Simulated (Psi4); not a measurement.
# SiCl2OF (SMILES [O][Si](F)(Cl)Cl): UCCSD/cc-pVDZ

Aim: the energy change on altering one bond length of SiCl2OF at UCCSD/cc-pVDZ, from 2 runs. 

Program for the calculation: Psi4 1.11.

3 further runs of the same task are left out: 1 that didn't finish, 2 set aside as unsound or not needed.

**1. The structure to begin with**

SiCl2OF has 5 atoms, charge 0, and is taken as a doublet. As SMILES, `[O][Si](F)(Cl)Cl`. The shape is that of a PBE0-D4/def2-TZVP optimisation.

Bond lengths: O1–Si2 1.643 Å, Si2–F3 1.574 Å, Si2–Cl4 2.012 Å, Si2–Cl5 2.011 Å. Angles: O1–Si2–F3 113.3°, O1–Si2–Cl4 105.6°, O1–Si2–Cl5 107.2°, F3–Si2–Cl4 108.3°, F3–Si2–Cl5 107.9°, Cl4–Si2–Cl5 114.8°.

**2. The energy at UCCSD/cc-pVDZ**

File calc.dat:

```
memory 2.2 GB

molecule {
  0 2
  O      1.205200    -1.120900     0.351000
  Si     0.002000    -0.037300     0.071900
  F     -0.944500     0.175500     1.311100
  Cl    -1.088600    -0.815800    -1.428500
  Cl     0.875700     1.725000    -0.347000
  symmetry c1
}

set {
  basis           cc-pVDZ
  reference       uhf
  puream          true
  e_convergence   1e-09
  d_convergence   1e-08
  scf_type        pk
  num_frozen_docc 17
  maxiter         100
}

e_tot, wfn = energy('ccsd', return_wfn=True)
print_variables()
```

Run with:

```console
$ psi4 -i calc.dat -o calc.out -n 1
```

calc.out:

```text
[...]
  Running in c1 symmetry.
[...]
  Nuclear repulsion =  367.622626733640175
[...]
  Multiplicity = 2
[...]
  Nalpha       = 33
  Nbeta        = 32
[...]
    Number of basis functions: 82
[...]
   @UHF iter   1: -1382.03900024578456   -4.04153e-01   7.84035e-03 ADIIS/DIIS
[...]
   @UHF iter  24: -1382.39467289783488   -3.63798e-12   7.87742e-09 DIIS
[...]
   @S^2 Observed:                7.551796569E-01
[...]
    Orbital Energies [Eh]
    ---------------------
    Alpha Occupied:
       1A   -104.866420     2A   -104.866124     3A    -68.961313
       4A    -26.336306     5A    -20.670473     6A    -10.596000
       7A    -10.595700     8A     -8.063308     9A     -8.063060
      10A     -8.060496    11A     -8.060224    12A     -8.060173
      13A     -8.059865    14A     -6.297289    15A     -4.405346
      16A     -4.404837    17A     -4.404531    18A     -1.642471
      19A     -1.422817    20A     -1.157530    21A     -1.134210
      22A     -0.802019    23A     -0.725378    24A     -0.716466
      25A     -0.699759    26A     -0.696319    27A     -0.618777
      28A     -0.597485    29A     -0.570510    30A     -0.527671
      31A     -0.512518    32A     -0.503835    33A     -0.493243
[...]
  @UHF Final Energy: -1382.39467289783488
   => Energetics <=
    Nuclear Repulsion Energy =            367.6226267336401747
    One-Electron Energy =               -2645.8427708160552356
    Two-Electron Energy =                 895.8254711845802376
    Total Energy =                      -1382.3946728978348801
  UHF NO Occupations:
  HONO-2 :   31  A 1.9994681
  HONO-1 :   32  A 1.9986074
[...]
 Multipole Moments:
 ------------------------------------------------------------------------------------
     Multipole            Electronic (a.u.)      Nuclear  (a.u.)        Total (a.u.)
 ------------------------------------------------------------------------------------
 L = 1.  Multiply by 2.5417464519 to convert [e a0] to [Debye]
 Dipole X            :         -0.9915330            0.9665357           -0.0249973
 Dipole Y            :          0.7969702           -0.6700826            0.1268877
 Dipole Z            :          0.0248620           -0.2191697           -0.1943077
 Magnitude           :                                                    0.2334113
[...]
      * MP2 total energy                      = -1383.070157550918111
[...]
      * CCSD total energy                     = -1383.106984249640163
[...]
```

Wall time 2.1 min (1 thread of AMD EPYC 7R43 (Zen 3), shared host); peak memory 0.46 GiB.

**3. The distorted shape**

File cl2fosi.xyz:

```xyz
5
Cl2FOSi
O      2.513923    -0.186698     2.151484
Si     1.310723     0.896902     1.872384
F      0.364223     1.109702     3.111584
Cl    -1.088600    -0.815800    -1.428500
Cl     2.184423     2.659202     1.453484
```

File cl2fosi.py:

```python
import psi4

psi4.set_memory('2200 MB')
psi4.set_num_threads(1)
psi4.core.set_output_file('psi4.out', False)

with open('cl2fosi.xyz') as f:
    atoms = ''.join(f.readlines()[2:])
geom = psi4.geometry('0 2\n' + atoms + 'symmetry c1')

psi4.set_options({
    'basis': 'cc-pVDZ',
    'reference': 'uhf',
    'puream': True,
    'e_convergence': 1e-09,
    'd_convergence': 1e-08,
    'scf_type': 'pk',
    'num_frozen_docc': 17,
    'maxiter': 100,
})

result = psi4.energy('ccsd', molecule=geom)
print('E =', round(result, 9))
```

Run with:

```console
$ python cl2fosi.py
```

psi4.out:

```text
[...]
  Running in c1 symmetry.
[...]
  Nuclear repulsion =  293.170697729040739
[...]
  Multiplicity = 2
[...]
  Nalpha       = 33
  Nbeta        = 32
[...]
    Number of basis functions: 82
[...]
   @UHF iter   1: -1381.98973239370844   -1.02062e+00   8.27902e-03 DIIS/ADIIS
[...]
   @UHF iter  95: -1382.23094271859145   -1.85082e-10   9.77713e-09 DIIS
[...]
   @S^2 Observed:                7.557189625E-01
[...]
    Orbital Energies [Eh]
    ---------------------
    Alpha Occupied:
       1A   -104.908933     2A   -104.874198     3A    -68.946908
       4A    -26.349453     5A    -20.559773     6A    -10.631835
       7A    -10.603222     8A     -8.117666     9A     -8.092026
      10A     -8.091903    11A     -8.070369    12A     -8.067404
      13A     -8.067181    14A     -6.282901    15A     -4.389605
      16A     -4.389322    17A     -4.387061    18A     -1.651349
      19A     -1.246023    20A     -1.155527    21A     -1.145097
      22A     -0.798237    23A     -0.720873    24A     -0.714978
      25A     -0.637202    26A     -0.596800    27A     -0.538888
      28A     -0.525605    29A     -0.522487    30A     -0.522137
      31A     -0.513228    32A     -0.462192    33A     -0.437124
[...]
  @UHF Final Energy: -1382.23094271859145
   => Energetics <=
    Nuclear Repulsion Energy =            293.1706977290407394
    One-Electron Energy =               -2497.6180540641034895
    Two-Electron Energy =                 822.2164136164716410
    Total Energy =                      -1382.2309427185914501
  UHF NO Occupations:
  HONO-2 :   31  A 1.9999491
  HONO-1 :   32  A 1.9972243
[...]
 Multipole Moments:
 ------------------------------------------------------------------------------------
     Multipole            Electronic (a.u.)      Nuclear  (a.u.)        Total (a.u.)
 ------------------------------------------------------------------------------------
 L = 1.  Multiply by 2.5417464519 to convert [e a0] to [Debye]
 Dipole X            :         -2.4757061            1.2184909           -1.2572152
 Dipole Y            :          1.1562224           -0.4902301            0.6659923
 Dipole Z            :         -1.0818757            0.1274592           -0.9544164
 Magnitude           :                                                    1.7131977
[...]
      * MP2 total energy                      = -1382.955566320139042
[...]
      * CCSD total energy                     = -1382.982715546673717
```

On the terminal:

```text
E = -1382.982715547
```

Run time: 3.4 min. Hardware: 1 thread of AMD EPYC 7R43 (Zen 3), shared host; peak memory 0.47 GiB.

**4. Outcome**

At UCCSD/cc-pVDZ, 17 core orbitals frozen:

```
                                                                   quantity           value
                                                  first shape: total energy  -1383.10698 Eh
    first shape: HOMO energy (Hartree–Fock orbitals) (highest over α and β)       -13.42 eV
     first shape: LUMO energy (Hartree–Fock orbitals) (lowest over α and β)         0.59 eV
                  first shape: correlation energy (17 core orbitals frozen)      -712.3 mEh
                             first shape: ⟨S²⟩ of the reference determinant           0.755
                                                 first shape: T1 diagnostic           0.019
                                              distorted shape: total energy  -1382.98272 Eh
distorted shape: HOMO energy (Hartree–Fock orbitals) (highest over α and β)       -11.89 eV
 distorted shape: LUMO energy (Hartree–Fock orbitals) (lowest over α and β)        -1.52 eV
              distorted shape: correlation energy (17 core orbitals frozen)      -751.8 mEh
                         distorted shape: ⟨S²⟩ of the reference determinant           0.756
                                             distorted shape: T1 diagnostic           0.032
        energy change with the Si2–Cl4 bond stretched from 2.012 to 4.426 Å        3.382 eV
```

What this shows: With the Si2–Cl4 bond stretched from 2.012 to 4.426 Å the energy rises by 3.38 eV (78 kcal/mol). The first shape isn't relaxed at this level, so the change isn't measured from a minimum.
